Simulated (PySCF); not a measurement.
# C6H11Ga: runs on many settings, part 2 of 2

PySCF 2.14.0. Atoms count from 0.

**3. TDDFT and polarisability: KT2/3-21G**

Job settings and geometry (Å):

```
{"job": {"kind": "uv", "xc": "KT2", "basis": "3-21G", "nstates": 25, "ntriplets": 0, "tda": true, "scf": {"conv": 1e-11}, "grid": 1}, "charge": 0, "multiplicity": 1}
C     -1.890537     0.688099     0.724030
C     -1.433188    -0.337098     0.019357
C     -0.297535    -0.313678    -0.954568
C      0.806723    -1.255118    -0.391155
C      1.294273    -0.782924     0.986372
Ga     1.051993     1.234849     0.731511
C      0.289450     1.086379    -1.159197
H     -2.694762     0.568403     1.432998
H     -1.555291     1.707365     0.567034
H     -1.863027    -1.320524     0.175601
H     -0.644768    -0.744168    -1.902748
H      1.640575    -1.242570    -1.098706
H      0.419969    -2.276836    -0.350791
H      2.307671    -1.144530     1.178237
H      0.654867    -1.188283     1.777453
H      1.357324     2.486816     1.684392
H      1.030565     1.044993    -1.964061
H     -0.483060     1.795143    -1.467417
```

Method: TDA KT2/3-21G, vertical, gas phase, core orbitals frozen in the response.

Standard output:

```text
final grid: 65688 points
cycle   1  E = -2161.5296364640  dE = -1.166e+00  |g| = 5.748e-01  |ddm| = 3.924e+00
cycle   2  E = -2161.3625610598  dE =  1.671e-01  |g| = 9.310e-01  |ddm| = 2.059e+00
cycle   3  E = -2161.6231770953  dE = -2.606e-01  |g| = 1.070e-01  |ddm| = 1.395e+00
cycle   4  E = -2161.6261127220  dE = -2.936e-03  |g| = 6.536e-02  |ddm| = 2.273e-01
cycle   5  E = -2161.6272986180  dE = -1.186e-03  |g| = 1.607e-02  |ddm| = 8.261e-02
cycle   6  E = -2161.6273775397  dE = -7.892e-05  |g| = 4.065e-03  |ddm| = 2.441e-02
cycle   7  E = -2161.6273828870  dE = -5.347e-06  |g| = 6.739e-04  |ddm| = 7.823e-03
cycle   8  E = -2161.6273830631  dE = -1.761e-07  |g| = 2.213e-04  |ddm| = 1.505e-03
cycle   9  E = -2161.6273830758  dE = -1.276e-08  |g| = 7.705e-05  |ddm| = 3.548e-04
cycle  10  E = -2161.6273830776  dE = -1.773e-09  |g| = 2.067e-05  |ddm| = 1.352e-04
cycle  11  E = -2161.6273830777  dE = -1.146e-10  |g| = 1.023e-05  |ddm| = 4.467e-05
cycle  12  E = -2161.6273830777  dE = -2.092e-11  |g| = 1.833e-06  |ddm| = 1.435e-05
cycle  13  E = -2161.6273830777  dE =  9.095e-13  |g| = 3.335e-07  |ddm| = 3.676e-06
converged SCF energy = -2161.6273830777

Static polarisability (au): isotropic 83.198, principal 72.075 80.568 96.950

Singlet excitations
state   eV       nm        f      main configurations
  1   4.1038    302.1   0.00013   H->L 0.99
  2   4.9238    251.8   0.00117   H-1->L 0.99
  3   5.2046    238.2   0.00105   H->L+1 0.98
  4   5.3945    229.8   0.04375   H-2->L 0.92
  5   6.0358    205.4   0.00475   H-1->L+1 0.91
  6   6.2708    197.7   0.00666   H-3->L 0.96
  7   6.5774    188.5   0.00562   H-4->L 0.75, H->L+2 0.21
  8   6.6183    187.3   0.03562   H->L+3 0.42, H->L+2 0.32, H-4->L 0.11
  9   6.7273    184.3   0.03185   H->L+3 0.42, H->L+2 0.31, H-4->L 0.10
 10   6.9458    178.5   0.01423   H-5->L 0.89
 11   7.0952    174.7   0.00435   H-6->L 0.88
 12   7.3058    169.7   0.04701   H-2->L+2 0.68, H-1->L+2 0.08
 13   7.3662    168.3   0.03126   H-1->L+3 0.57, H-2->L+3 0.18
 14   7.4666    166.1   0.00397   H-3->L+1 0.92
 15   7.5495    164.2   0.02159   H-2->L+3 0.37, H-1->L+3 0.16, H-4->L+1 0.15
 16   7.6610    161.8   0.03091   H->L+4 0.31, H-4->L+1 0.25, H-2->L+3 0.18
 17   7.7375    160.2   0.06346   H->L+4 0.58, H-2->L+3 0.18, H-4->L+1 0.10
 18   7.9064    156.8   0.13174   H-1->L+2 0.36, H-4->L+1 0.17, H-1->L+4 0.12
 19   7.9299    156.4   0.05621   H-7->L 0.61, H-4->L+1 0.10
 20   8.0720    153.6   0.05096   H-5->L+1 0.68, H-7->L 0.10
 21   8.1789    151.6   0.04221   H-6->L+1 0.41, H->L+5 0.41
 22   8.1990    151.2   0.04985   H->L+5 0.45, H-6->L+1 0.43
 23   8.3883    147.8   0.01979   H-8->L 0.54, H-9->L 0.11, H-6->L+1 0.09
 24   8.4285    147.1   0.00177   H-3->L+2 0.92
 25   8.5483    145.0   0.00900   H->L+6 0.87
```

Wall time 23 s (1 thread of Arm Neoverse N1, shared host); peak memory 0.36 GiB.

The orbitals next to the gap, with their largest atomic shares:

| orbital | eV | atoms |
| --- | --- | --- |
| HOMO−3 | -7.65 | C3 15 %, H11 14 %, C1 13 % |
| HOMO−2 | -6.53 | C0 44 %, C1 33 %, C6 5 % |
| HOMO−1 | -6.23 | Ga5 25 %, H15 24 %, C6 13 % |
| HOMO | -5.44 | C4 31 %, C6 29 %, Ga5 26 % |
| LUMO | -1.43 | Ga5 77 %, C1 13 % |
| LUMO+1 | -0.29 | C0 42 %, C1 34 %, Ga5 12 % |
| LUMO+2 | 0.75 | Ga5 42 %, C6 18 %, H15 17 % |

With each of the 25 states as a Gaussian band of 0.4 eV half-width at 1/e, the curve within the window shown has maxima at 230 nm (ε 1,800), 156 nm (ε 16,000) L/(mol cm). Beyond the last state computed it falls off for lack of states. The curve at chosen wavelengths:

| nm | ε (L/mol/cm) |
| --- | --- |
| 140 | 775 |
| 149 | 9141 |
| 157 | 15650 |
| 166 | 9146 |
| 174 | 4836 |
| 183 | 3834 |
| 191 | 2880 |
| 200 | 1259 |
| 208 | 725 |
| 217 | 1109 |
| 225 | 1707 |
| 234 | 1734 |
| 242 | 1188 |
| 251 | 554 |
| 259 | 230 |
| 268 | 77 |
| 276 | 29 |
| 285 | 12 |
| 293 | 8 |
| 302 | 6 |
| 310 | 5 |
| 319 | 4 |
| 327 | 3 |
| 336 | 2 |
| 344 | 1 |
| 353 | 1 |

Ground-state properties from the same run:

| property | computed |
| --- | --- |
| dipole moment (D) | 1.06 |
| polarisability (Å³) | 12.33 |
| HOMO–LUMO gap (eV) | 4.01 |
| −ε(HOMO) (eV) | 5.44 |

**4. Excited states and response: PBE0/ANO-RCC-VDZP**

Settings changed since step 3:

```diff
@@ -1,2 +1,2 @@
-{"job": {"kind": "uv", "xc": "KT2", "basis": "3-21G", "nstates": 25, "ntriplets": 0, "tda": true, "scf": {"conv": 1e-11}, "grid": 1}, "charge": 0, "multiplicity": 1}
+{"job": {"kind": "uv", "xc": "PBE0", "basis": "ANO-RCC-VDZP", "nstates": 3, "ntriplets": 2, "tda": true, "scf": {"aux": "def2-universal-jkfit"}, "grid": 1}, "charge": 0, "multiplicity": 1}
 C     -1.890537     0.688099     0.724030
```

Method: TDA PBE0/ANO-RCC-VDZP, vertical, gas phase, core orbitals frozen in the response.

Standard output:

```text
final grid: 65688 points
cycle   1  E = -2148.4598270621  dE =  6.903e-01  |g| = 7.676e-01  |ddm| = 5.651e+00
cycle   2  E = -2148.3765091536  dE =  8.332e-02  |g| = 1.079e+00  |ddm| = 1.587e+00
cycle   3  E = -2148.5589303077  dE = -1.824e-01  |g| = 6.290e-02  |ddm| = 1.003e+00
cycle   4  E = -2148.5594786529  dE = -5.483e-04  |g| = 4.158e-02  |ddm| = 1.115e-01
cycle   5  E = -2148.5599025035  dE = -4.239e-04  |g| = 1.093e-02  |ddm| = 4.983e-02
cycle   6  E = -2148.5599319309  dE = -2.943e-05  |g| = 2.440e-03  |ddm| = 1.281e-02
cycle   7  E = -2148.5599335727  dE = -1.642e-06  |g| = 3.560e-04  |ddm| = 3.215e-03
cycle   8  E = -2148.5599336044  dE = -3.163e-08  |g| = 1.246e-04  |ddm| = 6.082e-04
cycle   9  E = -2148.5599336090  dE = -4.672e-09  |g| = 2.968e-05  |ddm| = 2.009e-04
cycle  10  E = -2148.5599336092  dE = -2.096e-10  |g| = 7.374e-06  |ddm| = 4.173e-05
converged SCF energy = -2148.5599336092

Static polarisability (au): isotropic 89.900, principal 79.396 85.904 104.401

Singlet excitations
state   eV       nm        f      main configurations
  1   4.5740    271.1   0.00039   H->L 0.99
  2   5.3715    230.8   0.00060   H-1->L 0.87, H-2->L 0.12
  3   5.9358    208.9   0.05091   H-2->L 0.84, H-1->L 0.11

Triplet excitations (Tamm-Dancoff, eV): 4.2779 4.5080
```

It took 32 s on 1 thread of Arm Neoverse N1, shared host; peak memory 0.75 GiB.

In short: HOMO -6.81 eV, LUMO -0.82 eV; lowest singlet 4.57 eV.

**5. Ultraviolet spectrum: PBE0/def2-SVPD**

Settings changed since step 4:

```diff
@@ -1,2 +1,2 @@
-{"job": {"kind": "uv", "xc": "PBE0", "basis": "ANO-RCC-VDZP", "nstates": 3, "ntriplets": 2, "tda": true, "scf": {"aux": "def2-universal-jkfit"}, "grid": 1}, "charge": 0, "multiplicity": 1}
+{"job": {"kind": "uv", "xc": "PBE0", "basis": "def2-SVPD", "nstates": 1, "ntriplets": 0, "tda": false, "scf": {"guess": "1e", "max_cycle": 71}}, "charge": 0, "multiplicity": 1}
 C     -1.890537     0.688099     0.724030
```

Level: TDDFT PBE0/def2-SVPD, vertical, gas phase, core orbitals frozen in the response.

Standard output:

```text
final grid: 139632 points
cycle   1  E = -1787.2763211380  dE =  2.482e+02  |g| = 1.725e+01  |ddm| = 7.779e+02
cycle   2  E = -1900.0239424909  dE = -1.127e+02  |g| = 1.080e+01  |ddm| = 7.957e+02
cycle   3  E = -2004.9539512789  dE = -1.049e+02  |g| = 1.488e+01  |ddm| = 6.093e+02
cycle   4  E = -2145.4523468998  dE = -1.405e+02  |g| = 6.841e+00  |ddm| = 3.787e+02
cycle   5  E = -2080.5710053749  dE =  6.488e+01  |g| = 9.639e+00  |ddm| = 3.473e+02
cycle   6  E = -2157.2741114149  dE = -7.670e+01  |g| = 3.235e+00  |ddm| = 3.491e+02
cycle   7  E = -2158.5181753371  dE = -1.244e+00  |g| = 1.788e+00  |ddm| = 1.132e+01
cycle   8  E = -2158.8267852160  dE = -3.086e-01  |g| = 1.251e+00  |ddm| = 3.941e+00
cycle   9  E = -2159.0583218873  dE = -2.315e-01  |g| = 4.978e-01  |ddm| = 2.662e+00
cycle  10  E = -2159.1174549618  dE = -5.913e-02  |g| = 1.920e-01  |ddm| = 9.743e-01
cycle  11  E = -2159.1256548004  dE = -8.200e-03  |g| = 8.232e-02  |ddm| = 4.157e-01
cycle  12  E = -2159.1267113252  dE = -1.057e-03  |g| = 5.929e-02  |ddm| = 1.801e-01
cycle  13  E = -2159.1272133149  dE = -5.020e-04  |g| = 7.644e-03  |ddm| = 1.016e-01
cycle  14  E = -2159.1272237341  dE = -1.042e-05  |g| = 2.352e-03  |ddm| = 1.912e-02
cycle  15  E = -2159.1272251193  dE = -1.385e-06  |g| = 5.734e-04  |ddm| = 5.018e-03
cycle  16  E = -2159.1272252068  dE = -8.753e-08  |g| = 1.632e-04  |ddm| = 1.790e-03
cycle  17  E = -2159.1272252125  dE = -5.629e-09  |g| = 8.806e-05  |ddm| = 5.279e-04
cycle  18  E = -2159.1272252144  dE = -1.955e-09  |g| = 1.755e-05  |ddm| = 1.882e-04
cycle  19  E = -2159.1272252145  dE = -1.010e-10  |g| = 5.247e-06  |ddm| = 6.382e-05
converged SCF energy = -2159.1272252145

Static polarisability (au): isotropic 97.502, principal 87.719 95.051 109.737

Singlet excitations
state   eV       nm        f      main configurations
  1   4.5638    271.7   0.00014   H->L 0.99
```

Wall time 88 s (1 thread of Arm Neoverse N1, shared host); peak memory 1 GiB.

Despite a poor start guess, the SCF converged in 19 cycles.

In short: HOMO -6.85 eV, LUMO -0.89 eV; lowest singlet 4.56 eV.

**6. Run by run: electronic excitations**

Excitations and ground-state properties, with basis size and wall time:

| run | lowest singlet (eV) | brightest (eV) | f | gap (eV) | α (Å³) | μ (D) | functions | time |
| --- | --- | --- | --- | --- | --- | --- | --- | --- |
| KT2/3-21G | 4.10 | 7.91 | 0.132 | 4.01 | 12.33 | 1.06 | 98 | 23 s |
| PBE0/ANO-RCC-VDZP | 4.57 | 5.94 | 0.051 | 5.99 | 13.32 | 0.86 | 166 | 32 s |
| PBE0/def2-SVPD | 4.56 | 4.56 | 0.000 | 5.95 | 14.45 | 0.83 | 246 | 88 s |

**7. Outcome**

The summary covers parts 1 to 2.

| quantity | value |
| --- | --- |
| largest coupling of the table (OLYP/pcSseg-1) | ¹J(C,H) C0–H7, 157.6 Hz |
| lowest singlet (KT2/3-21G) | 4.10 eV (302 nm), f = 0.000 |
| brightest single state of those computed | state 18, 7.91 eV, f = 0.132 |
| range of the lowest singlet | 4.10 to 4.57 eV |

Single values in the summary come from the first sound run of each kind (OLYP/pcSseg-1; KT2/3-21G), which need not be the best level. In the run at OLYP/pcSseg-1, the largest coupling of the table is C0–H7, 157.6 Hz, of which the Fermi-contact term gives 156.2 Hz. Couplings across rotatable bonds belong to this one conformer; where others are populated, the observed values are averages. The first singlet state (HOMO→LUMO 0.99) lies at 4.10 eV and is dark; of the 25 states computed, the strongest absorption comes from states 18 to 19 together at 7.91 eV. At KT2/3-21G, states above −ε(HOMO) (5.44 eV) lie where TDDFT describes them poorly and they hang on the basis; the brightest is among them. The basis of KT2/3-21G has no diffuse functions, so Rydberg states are missing and the high states are unreliable. The lowest singlet runs from 4.10 eV (KT2/3-21G) to 4.57 eV (PBE0/ANO-RCC-VDZP), while the orbital gap spans 4.01 to 5.99 eV. Some runs use the Tamm-Dancoff approximation and others full TDDFT, which shifts states apart from functional and basis. The lowest state need not be the same one in every run. The runs solved for a few states only, so the brightest column depends on that window. Spin-orbit coupling is left out, which matters for shieldings and couplings at and beside the heavy atoms. Couplings from bases without tight functions are rough.
